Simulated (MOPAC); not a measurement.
# C2H2FSn (SMILES C#[C][SnH][F]) at PM6-D3H4

Aim: the adiabatic ionisation energy of C2H2FSn at PM6-D3H4, from 2 runs. 

Program for the calculation: MOPAC 23.2.5.

12 further runs of the same task are left out: 12 set aside as unsound or not needed.

## Step 1: The system as given

C2H2FSn: 6 atoms, total charge 0, spin state doublet. SMILES: `C#[C][SnH][F]`. All atoms were displaced at random from a relaxed shape. The run starts from this shape.

Bond lengths: C1–C2 1.212 Å, C2–Sn3 2.061 Å, Sn3–F4 1.927 Å, C1–H5 1.068 Å, Sn3–H6 1.733 Å. Angles: C1–C2–Sn3 170.8°, C2–Sn3–F4 104.5°, C2–C1–H5 176.4°, C2–Sn3–H6 110.2°, F4–Sn3–H6 104.6°.

## Step 2: A structure relaxation at PM6-D3H4

File mol.mop:

```
pm6-d3h4 gnorm=0.05 gradients uhf disp cycles=300 bonds doublet aux(precision=6) t=10m threads=1
C2H2FSn
C#[C][SnH][F]
C -0.071293 1 0.913802 1 -1.649909 1
C 0.068970 1 0.322308 1 -0.601500 1
Sn 0.617921 1 -0.735042 1 1.080511 1
F -0.634122 1 -2.197146 1 1.160225 1
H -0.259052 1 1.447689 1 -2.555971 1
H 0.295013 1 0.196391 1 2.505800 1
```

Command:

```
$ mopac mol.mop
```

mol.out:

```text
MOPAC v23.2.5
PM6-D3H4 CALCULATION RESULTS
[...]
 *  GNORM      - EXIT WHEN GRADIENT NORM DROPS BELOW 0.050
[...]
           Empirical Formula: C2 H2 Sn F  =     6 atoms
      MOLECULAR POINT GROUP   :   C1
[...]
 CYCLE:     1 TIME:   0.008 TIME LEFT: 10.00M  GRAD.:    69.922 HEAT:  42.10150
[...]
 CYCLE:    38 TIME:   0.000 TIME LEFT: 10.00M  GRAD.:     0.028 HEAT:  39.48415
[...]
     SCF FIELD WAS ACHIEVED
[...]
     *    WARNING - An energy term is incorrect or missing!
     *    FINAL HEAT OF FORMATION     =     39.48415 KCAL/MOL
     *    SUM OF CONTRIBUTIONS TO HoF =     27.48415 KCAL/MOL
     *                     DIFFERENCE =     12.00000 KCAL/MOL
          TOTAL ENERGY            =       -814.47764 EV
          ELECTRONIC ENERGY       =      -1704.93211 EV
          CORE-CORE REPULSION     =        890.45447 EV
          COSMO AREA              =        121.72 SQUARE ANGSTROMS
          COSMO VOLUME            =        109.50 CUBIC ANGSTROMS
          GRADIENT NORM           =          0.02768          =       0.01130 PER ATOM
          IONIZATION POTENTIAL    =          8.006606 EV
          ALPHA SOMO LUMO (EV)    =         -8.007  0.808
          BETA  SOMO LUMO (EV)    =        -11.245 -1.754
          NO. OF ALPHA ELECTRONS  =         11
[...]
                             CARTESIAN COORDINATES
   1    C       -0.108660630     0.890783458    -1.637645764
   2    C        0.153212614     0.316098683    -0.614209083
   3   Sn        0.625149663    -0.708966202     1.093244051
   4    F       -0.680635137    -2.219786891     1.116364293
   5    H       -0.341129561     1.389821500    -2.513951175
   6    H        0.338772401     0.170485998     2.517569483
           Empirical Formula: C2 H2 Sn F  =     6 atoms
      MOLECULAR POINT GROUP   :   C1
[...]
              NET ATOMIC CHARGES AND DIPOLE CONTRIBUTIONS
  ATOM NO.   TYPE          CHARGE      No. of ELECS.   s-Pop       p-Pop
    1          C          -0.151249        4.1512     1.15862     2.99262
    2          C          -0.365446        4.3654     1.24243     3.12302
    3         Sn           0.926385        3.0736     1.40457     1.66905
    4          F          -0.533195        7.5332     1.97910     5.55410
    5          H           0.178458        0.8215     0.82154
    6          H          -0.054952        1.0550     1.05495
 DIPOLE           X         Y         Z       TOTAL
 POINT-CHG.     3.953     2.475     1.454     4.885
 HYBRID        -1.409     0.235    -0.926     1.702
 SUM            2.544     2.710     0.527     3.754
[...]
                    (S**2)  =    0.753125
[...]
 * JOB ENDED NORMALLY *
[...]
```

Wall time 0.12 s (1 thread of Arm Neoverse V2, shared host).

Steps, from the record of the run:

```csv
step,energy from the first frame kept (eV),largest force (eV/Å)
0,0.0000,1.9630
2,-0.0832,1.2950
4,-0.1015,0.4551
6,-0.1060,0.2179
8,-0.1086,0.0972
10,-0.1103,0.0920
12,-0.1118,0.0503
14,-0.1123,0.0576
16,-0.1131,0.0386
18,-0.1133,0.0230
20,-0.1134,0.0181
22,-0.1135,0.0048
24,-0.1135,0.0040
26,-0.1133,0.0384
28,-0.1135,0.0065
30,-0.1135,0.0019
32,-0.1135,0.0018
34,-0.1133,0.0326
36,-0.1135,0.0025
37,-0.1135,0.0007
```

After the run. Bond lengths: C1–C2 1.203 Å, C2–Sn3 2.047 Å, Sn3–F4 1.997 Å, C1–H5 1.035 Å, Sn3–H6 1.698 Å. Angles: C1–C2–Sn3 178.2°, C2–Sn3–F4 103.8°, C2–C1–H5 179.5°, C2–Sn3–H6 113.7°, F4–Sn3–H6 105.8°.

## Step 3: The singlet cation: a geometry optimisation at PM6-D3H4

File input.mop:

```
PM6-D3H4 GNORM=0.05 DISP CHARGE=1 CYCLES=300 AUX(PRECISION=9) THREADS=1
C2H2FSn

C     -0.108661 1     0.890783 1    -1.637646 1
C      0.153213 1     0.316099 1    -0.614209 1
Sn     0.625150 1    -0.708966 1     1.093244 1
F     -0.680635 1    -2.219787 1     1.116364 1
H     -0.341130 1     1.389821 1    -2.513951 1
H      0.338772 1     0.170486 1     2.517569 1
```

Command:

```
$ mopac input.mop
```

input.out:

```text
MOPAC v23.2.5
PM6-D3H4 CALCULATION RESULTS
[...]
 *  GNORM      - EXIT WHEN GRADIENT NORM DROPS BELOW 0.050
[...]
           Empirical Formula: C2 H2 Sn F  =     6 atoms
      MOLECULAR POINT GROUP   :   C1
[...]
 CYCLE:     1 TIME:   0.000 TIME LEFT:  2.00D  GRAD.:   101.840 HEAT:  218.4287
[...]
 CYCLE:    36 TIME:   0.000 TIME LEFT:  2.00D  GRAD.:     0.030 HEAT:  196.3583
[...]
     SCF FIELD WAS ACHIEVED
[...]
     *    WARNING - An energy term is incorrect or missing!
     *    FINAL HEAT OF FORMATION     =    196.35834 KCAL/MOL
     *    SUM OF CONTRIBUTIONS TO HoF =    184.35833 KCAL/MOL
     *                     DIFFERENCE =     12.00000 KCAL/MOL
          TOTAL ENERGY            =       -807.67525 EV
          ELECTRONIC ENERGY       =      -1703.77460 EV
          CORE-CORE REPULSION     =        896.09935 EV
          COSMO AREA              =        119.43 SQUARE ANGSTROMS
          COSMO VOLUME            =        107.10 CUBIC ANGSTROMS
          GRADIENT NORM           =          0.02990          =       0.01221 PER ATOM
          IONIZATION POTENTIAL    =         16.490959 EV
          HOMO LUMO ENERGIES (EV) =        -16.491 -5.554
          NO. OF FILLED LEVELS    =         10
          MOLECULAR WEIGHT        =        163.7262         POINT GROUP:  Cs
[...]
                             CARTESIAN COORDINATES
   1    C       -0.011812833     0.851696282    -1.649767966
   2    C        0.170425358     0.308102137    -0.588046780
   3   Sn        0.424042925    -0.614028296     1.095147375
   4    F       -0.523849807    -2.309236709     1.120955850
   5    H       -0.163681057     1.332623593    -2.569795817
   6    H        1.269234903    -0.251662285     2.484354879
           Empirical Formula: C2 H2 Sn F  =     6 atoms
      MOLECULAR POINT GROUP   :   Cs
[...]
              NET ATOMIC CHARGES AND DIPOLE CONTRIBUTIONS
  ATOM NO.   TYPE          CHARGE      No. of ELECS.   s-Pop       p-Pop
    1          C           0.219016        3.7810     1.17632     2.60466
    2          C          -0.668213        4.6682     1.19530     3.47291
    3         Sn           1.749853        2.2501     1.09331     1.15684
    4          F          -0.482103        7.4821     1.97694     5.50516
    5          H           0.204981        0.7950     0.79502
    6          H          -0.023534        1.0235     1.02353
 DIPOLE           X         Y         Z       TOTAL
 POINT-CHG.     2.640     4.419     0.303     5.156
 HYBRID        -0.570    -0.342    -0.816     1.052
 SUM            2.070     4.076    -0.513     4.601
[...]
 * JOB ENDED NORMALLY *
[...]
```

Run time: 0.14 s. Hardware: 1 thread of Arm Neoverse V2, shared host.

The path in brief:

```csv
step,energy from the first frame kept (eV),largest force (eV/Å)
0,0.0000,3.5281
2,-0.3478,1.6732
4,-0.5341,2.3978
6,-0.6872,0.9971
8,-0.7612,0.4506
10,-0.8133,0.9444
12,-0.8778,0.4202
14,-0.9345,0.3947
16,-0.9483,0.8661
18,-0.9539,0.5413
20,-0.9556,0.0566
22,-0.9564,0.0450
24,-0.9569,0.0331
26,-0.9569,0.0147
28,-0.9570,0.0117
30,-0.9570,0.0159
32,-0.9571,0.0045
34,-0.9571,0.0012
35,-0.9571,0.0008
```

After the run. Bond lengths: C1–C2 1.207 Å, C2–Sn3 1.936 Å, Sn3–F4 1.942 Å, C1–H5 1.049 Å, Sn3–H6 1.666 Å. Angles: C1–C2–Sn3 178.0°, C2–Sn3–F4 111.3°, C2–C1–H5 179.4°, C2–Sn3–H6 133.5°, F4–Sn3–H6 115.2°.

## Step 4: Results

Level: PM6-D3H4.

| quantity | value |
| --- | --- |
| run 1, PM6-D3H4: total energy at the end | -29.93150 Eh |
| run 1, PM6-D3H4: dipole moment | 3.75 D |
| run 1, PM6-D3H4: HOMO energy (over α and β) | -8.01 eV |
| run 1, PM6-D3H4: LUMO energy (over α and β) | -1.75 eV |
| run 1, PM6-D3H4: dispersion energy | -1.38 kJ/mol |
| run 1, PM6-D3H4: heat of formation | 39.5 kcal/mol |
| run 1, PM6-D3H4: ⟨S²⟩ | 0.753 |
| singlet cation: total energy at the end | -29.68152 Eh |
| singlet cation: HOMO energy | -16.49 eV |
| singlet cation: LUMO energy | -5.55 eV |
| singlet cation: HOMO–LUMO gap | 10.94 eV |
| singlet cation: dispersion energy | -1.35 kJ/mol |
| singlet cation: heat of formation | 196.4 kcal/mol |
| adiabatic ionisation energy (to the singlet cation, no zero-point term) | 6.803 eV |

In words: The adiabatic ionisation energy (to the singlet cation, no zero-point term) is 6.80 eV (656 kJ/mol). The optimisation (run 1, PM6-D3H4) took 37 steps and changed the energy by -0.113 eV. The optimisation (singlet cation) took 35 steps and changed the energy by -0.957 eV.
